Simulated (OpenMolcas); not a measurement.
**V⁴⁺ with 2 ligands (cyanide (C-bound)): CASSCF and CASPT2 levels and susceptibility**

Which state of V⁴⁺ lies lowest among these ligands, how large is the field, and what χT follows?

Program: OpenMolcas 26.06. Level of theory: state-averaged CASSCF and CASPT2, spin-orbit coupling by RASSI with atomic mean-field integrals. These are calculated values, not measurements, unless marked.

### 1 Starting point

```
Species                           : V⁴⁺ (vanadium, Z = 23, 19 electrons)
Basis                             : ANO-RCC-VDZP [5s4p2d1f], 90 functions with the ligands
Scalar Hamiltonian                : DKH2, point nucleus
Inactive shells                   : 1s 2s 2p 3s 3p of the metal, and all ligand shells
Active space                      : 1 electron in 5 orbitals (3d)
Some configurations of this space : 3d
Orbitals                          : optimised for each spin and parity, averaged over all roots
```

The outer shells:

3d
```
3d [↑ ][  ][  ][  ][  ]
```

V⁴⁺ is taken with 2 ligands (cyanide (C-bound)) in linear coordination (D∞h) at 1.7 Å. Ligand basis ANO-RCC-VDZP. The distances are assumed, not relaxed.

```xyz
5

V     0.0000    0.0000    0.0000
C     0.0000    0.0000    1.7000
N     0.0000    0.0000    2.8600
C     0.0000    0.0000   -1.7000
N     0.0000    0.0000   -2.8600
```

The work runs as a chain of OpenMolcas steps in one folder; each step below is one input file. Labels, J, g values, rates, χT and fits are worked out afterwards by a script from the matrices that RASSI stores.

### 2 GATEWAY and SEWARD: basis and integrals

Contents of a.inp:

```
&GATEWAY
Coord
5

V 0.0 0.0 0.0
C 0.000000 0.000000 1.700000
N 0.000000 0.000000 2.860000
C 0.000000 0.000000 -1.700000
N 0.000000 0.000000 -2.860000
Basis=V.ANO-RCC-VDZP,C.ANO-RCC-VDZP,N.ANO-RCC-VDZP
Group=XYZ
NoMove
AngMom=0.0 0.0 0.0
AMFI
RICD
&SEWARD
```

Command:

```
> OMP_NUM_THREADS=1 MOLCAS_MEM=2457 MOLCAS_PROJECT=a pymolcas a.inp > a.log
```

The log of the run:

```text
Basis set label: V.ANO-RCC...5S4P2D1F.

      Electronic valence basis set:
      ------------------
      Associated Effective Charge  23.000000 au
      Associated Actual Charge     23.000000 au
      Nuclear Model: Point charge

      Shell  nPrim  nBasis  Cartesian Spherical Contaminant
         s      21       5        X
         p      15       4        X
         d      10       2                 X
         f       6       1                 X
                  Relativistic Douglas-Kroll-Hess integrals:
                    - DKH order of Hamiltonian: 2
                    - DKH order of Properties : 0
                  Atomic mean-field integrals
```

### 3 CASSCF: doublets of even parity, 5 roots

Contents of a.inp:

```
&RASSCF
FileOrb=start.orb
Symmetry=1
Spin=2
nActEl=1 0 0
Inactive=10 13
Ras2=5 0
CIRoot=5 5 1
SDav=5
CIMx=300
Iter=150 100
PrWF=0.3
OrbListing=Nothing
MaxOrb=0
LevShft=1.0
>>> COPY $Project.JobIph JOB001
```

start.orb holds start orbitals that the driver prepared beforehand, or those of the step before.

The log of the run, shortened:

```text
[...]
      Number of active orbitals                  5
[...]
      Spin quantum number                      0.5
[...]
      Active orbitals                            5   0
[...]
      Number of CSFs                             5
      Number of root(s) required                 5
[...]
      Convergence after 18 iterations
[...]
      Natural orbitals and occupation numbers for root  1
      sym 1:   1.000000   0.000000   0.000000   0.000000   0.000000
      Natural orbitals and occupation numbers for root  2
      sym 1:   0.000000   0.000000   0.000000   0.000000   1.000000
      Natural orbitals and occupation numbers for root  3
      sym 1:   0.000000   0.000000   0.000000   1.000000   0.000000
::    RASSCF root number  1 Total energy:  -1131.73395754
::    RASSCF root number  2 Total energy:  -1131.73395754
::    RASSCF root number  3 Total energy:  -1131.67682196
::    RASSCF root number  4 Total energy:  -1131.67682196
::    RASSCF root number  5 Total energy:  -1131.61551820
```

### 4 State interaction with spin-orbit coupling

Contents of a.inp:

```
&RASSI
NrOfJobIphs=1 5
1 2 3 4 5
IphNames
JOB001
EJob
SpinOrbit
DIPRint=1.0
SOCoupling=1000.0
Subsets=2
Property=9
'ANGMOM' 1 'ANGMOM' 2 'ANGMOM' 3 'MLTPL  1' 1 'MLTPL  1' 2 'MLTPL  1' 3
'AMFI' 1 'AMFI' 2 'AMFI' 3
SOProperty=3
'ANGMOM' 1 'ANGMOM' 2 'ANGMOM' 3
```

The log of the run, shortened:

```text
SPIN-FREE ENERGIES:
  (Shifted by EMIN (a.u.) =      -1131.7339575405)
 SF State       Relative EMIN(au)   Rel lowest level(eV)    D:o, cm**(-1)      Abs_M
     1             0.0000000000        0.0000000000              0.0000         2.0
     2             0.0000000000        0.0000000000              0.0000         2.0
     3             0.0571355831        1.5547384209          12539.8110         1.0
     4             0.0571355831        1.5547384209          12539.8110         1.0
     5             0.1184393440        3.2228987368          25994.4314         0.0
     Dipole printing threshold changed to   1.00000000E+00
Eigenvalues of complex Hamiltonian:
   -----------------------------------
  (Shifted by EMIN (a.u.) =      -1131.7339575405)
 SO State       Relative EMIN(au)   Rel lowest level(eV)    D:o, cm**(-1)      Omega
     1            -0.0009255174        0.0000000000              0.0000         1.5
     2            -0.0009255174        0.0000000000              0.0000         1.5
     3             0.0009136687        0.0500468034            403.6547         2.5
     4             0.0009136687        0.0500468034            403.6547         2.5
     5             0.0567151447        1.5684823190          12650.6631         0.5
     6             0.0567151447        1.5684823190          12650.6631         0.5
     7             0.0575561707        1.5913678018          12835.2469         1.5
     8             0.0575561707        1.5913678018          12835.2469         1.5
     9             0.1184510436        3.2484017102          26200.1267         0.5
    10             0.1184510436        3.2484017102          26200.1267         0.5
Weights of the five most important spin-orbit-free states for each spin-orbit state.
[...]
```

These steps took 3.3 s in all on 1 thread of Arm Neoverse V2, shared host.

States without spin-orbit coupling:

| state | degeneracy | E (cm-1) |
| --- | --- | --- |
| 2Delta | 2 | 0 |
| 2Pi | 2 | 12540 |
| 2Sigma | 1 | 25994 |

With spin-orbit coupling:

```
E (cm-1)  Degeneracy  2S+1               g
     0.0           2     2  0.00 0.00 2.00
   403.7           2     2  0.00 0.00 6.00
   12651           2     2  0.00 0.04 0.04
   12835           2     2  0.00 0.00 4.00
   26200           2     2  2.00 2.04 2.04
```

Principal g values are given for doublets only; a zero marks a field direction without first-order Zeeman splitting.

Powder χT (cm³ K/mol): 0.13 at 2 K, 0.13 at 5 K, 0.13 at 10 K, 0.14 at 20 K, 0.17 at 50 K, 0.21 at 100 K, 0.27 at 150 K, 0.33 at 200 K, 0.39 at 250 K, 0.45 at 300 K.

The orbitals of the open shell are 58 to 100 % metal; the Mulliken charge of the metal is +1.95 e.

### 5 CASPT2: IPEA 0.25, imaginary shift 0.1 (closed shells correlated: 3s 3p of the metal, with ligand shells; the Frozen line counts the rest)

Contents of a.inp:

```
>>> COPY JOB001 $Project.JobIph
&CASPT2
Multistate=5 1 2 3 4 5
NoMult
Frozen=4 5
IPEA=0.25
Imaginary=0.1
MaxIter=60
WThr=0.0 0.3 0.05
PrWF=0.5
NoMix
```

Command:

```
> OMP_NUM_THREADS=1 MOLCAS_MEM=2457 MOLCAS_PROJECT=a pymolcas a.inp > a.log
```

The log of the run:

```text
Orbital specifications:
      -----------------------

      Symmetry species                           1   2
                                                ag  au
      Frozen orbitals                            4   5
      Inactive orbitals                          6   8
      Active orbitals                            5   0
      Secondary orbitals                        28  34
      Deleted orbitals                           0   0
      Number of basis functions                 43  47
Type of calculation                        SS-CASPT2
      Fock operator                              state-specific
      IPEA shift                                 0.25
      Real shift                                 0.00
      Imaginary shift                            0.10
      The input orbitals will be transformed to quasi-canonical
Reference energy:       -1131.7339575405
      E2 (Non-variational):      -1.0244977315
      Shift correction:          -0.0028238788
      E2 (Variational):          -1.0273216103
      Total energy:           -1132.7612791508
      Residual norm:              0.0000002571
      Reference weight:           0.68878
      Contributions to the CASPT2 correlation energy
      Active & Virtual Only:          0.0000000021
      One Inactive Excited:          -0.0584059140
      Two Inactive Excited:          -0.9660918196
Reference energy:       -1131.7339575405
      E2 (Non-variational):      -1.0245123710
      Shift correction:          -0.0028239363
      E2 (Variational):          -1.0273363073
      Total energy:           -1132.7612938478
      Residual norm:              0.0000002571
      Reference weight:           0.68877
      Contributions to the CASPT2 correlation energy
      Active & Virtual Only:          0.0000000021
      One Inactive Excited:          -0.0584205536
      Two Inactive Excited:          -0.9660918196
::    CASPT2 Root  1     Total energy:  -1132.76127915
::    CASPT2 Root  2     Total energy:  -1132.76129385
::    CASPT2 Root  3     Total energy:  -1132.68225845
::    CASPT2 Root  4     Total energy:  -1132.68225845
::    CASPT2 Root  5     Total energy:  -1132.65334014
```

This run took 2.6 s in all on 1 thread of Arm Neoverse V2, shared host.

SS-CASPT2: lowest energy less the reference's lowest, -1.0273 hartree; reference weights 0.674 to 0.695.

States without spin-orbit coupling:

| state | degeneracy | E (cm-1) |
| --- | --- | --- |
| 2Delta | 2 | 0 |
| 2Pi | 2 | 17345 |
| 2Sigma | 1 | 23691 |

With spin-orbit coupling:

| E (cm-1) | Degeneracy | 2S+1 | g |
| --- | --- | --- | --- |
| 0 | 2 | 2 | 0.00 0.00 2.00 |
| 400 | 2 | 2 | 0.00 0.00 6.00 |
| 17450 | 2 | 2 | 0.00 0.07 0.07 |
| 17640 | 2 | 2 | 0.00 0.00 4.00 |
| 23900 | 2 | 2 | 2.00 2.08 2.08 |

Powder χT (cm³ K/mol): 0.13 at 2 K, 0.13 at 5 K, 0.13 at 10 K, 0.14 at 20 K, 0.17 at 50 K, 0.21 at 100 K, 0.27 at 150 K, 0.33 at 200 K, 0.39 at 250 K, 0.45 at 300 K.

### 6 The methods side by side

A. CASSCF
B. SS-CASPT2, IPEA 0.25, imaginary shift 0.1 (closed shells correlated: 3s 3p of the metal, with ligand shells; the Frozen line counts the rest)

| method | ground state | first state of that spin (cm-1) | first gap with spin-orbit (cm-1) | χT at 300 K |
| --- | --- | --- | --- | --- |
| A | 2Delta | 2Pi 12540 | 403.7 | 0.45 |
| B | 2Delta | 2Pi 17340 | 402.9 | 0.45 |

### 7 What came out

```
                                            quantity                                                                                                                                          value
                                              method  SS-CASPT2, IPEA 0.25, imaginary shift 0.1 (closed shells correlated: 3s 3p of the metal, with ligand shells; the Frozen line counts the rest)
                              spin-free ground state                                                                                                             2Delta, 2-fold in its orbital part
first state of the same spin within the active space                                                                                                                              2Pi at 17300 cm⁻¹
                                        lowest level                                                                                                                   2-fold, g = 0.00, 0.00, 2.00
                                          next level                                                                                                                                     402.9 cm⁻¹
                                         χT at 300 K                                                                                                                                 0.45 cm³ K/mol
                           effective moment at 300 K                                                                                                                                        1.89 μB
```

Cost by method:

| method | time of its own steps | time with the reference |
| --- | --- | --- |
| A. CASSCF | 3.3 s | 3.3 s |
| B. SS-CASPT2, IPEA 0.25, imaginary shift 0.1, +3s 3p | 2.6 s | 5.9 s |

Times are of one thread on a shared host.

What this shows: The spin-free ground state (2Delta) is 2-fold and keeps the highest spin of the shell. χT at 300 K is 0.45, against 0.38 cm³ K/mol for the spin alone, so orbital moment adds to it. The bonds are covalent and no ligand orbital is active, so the numbers are rough.
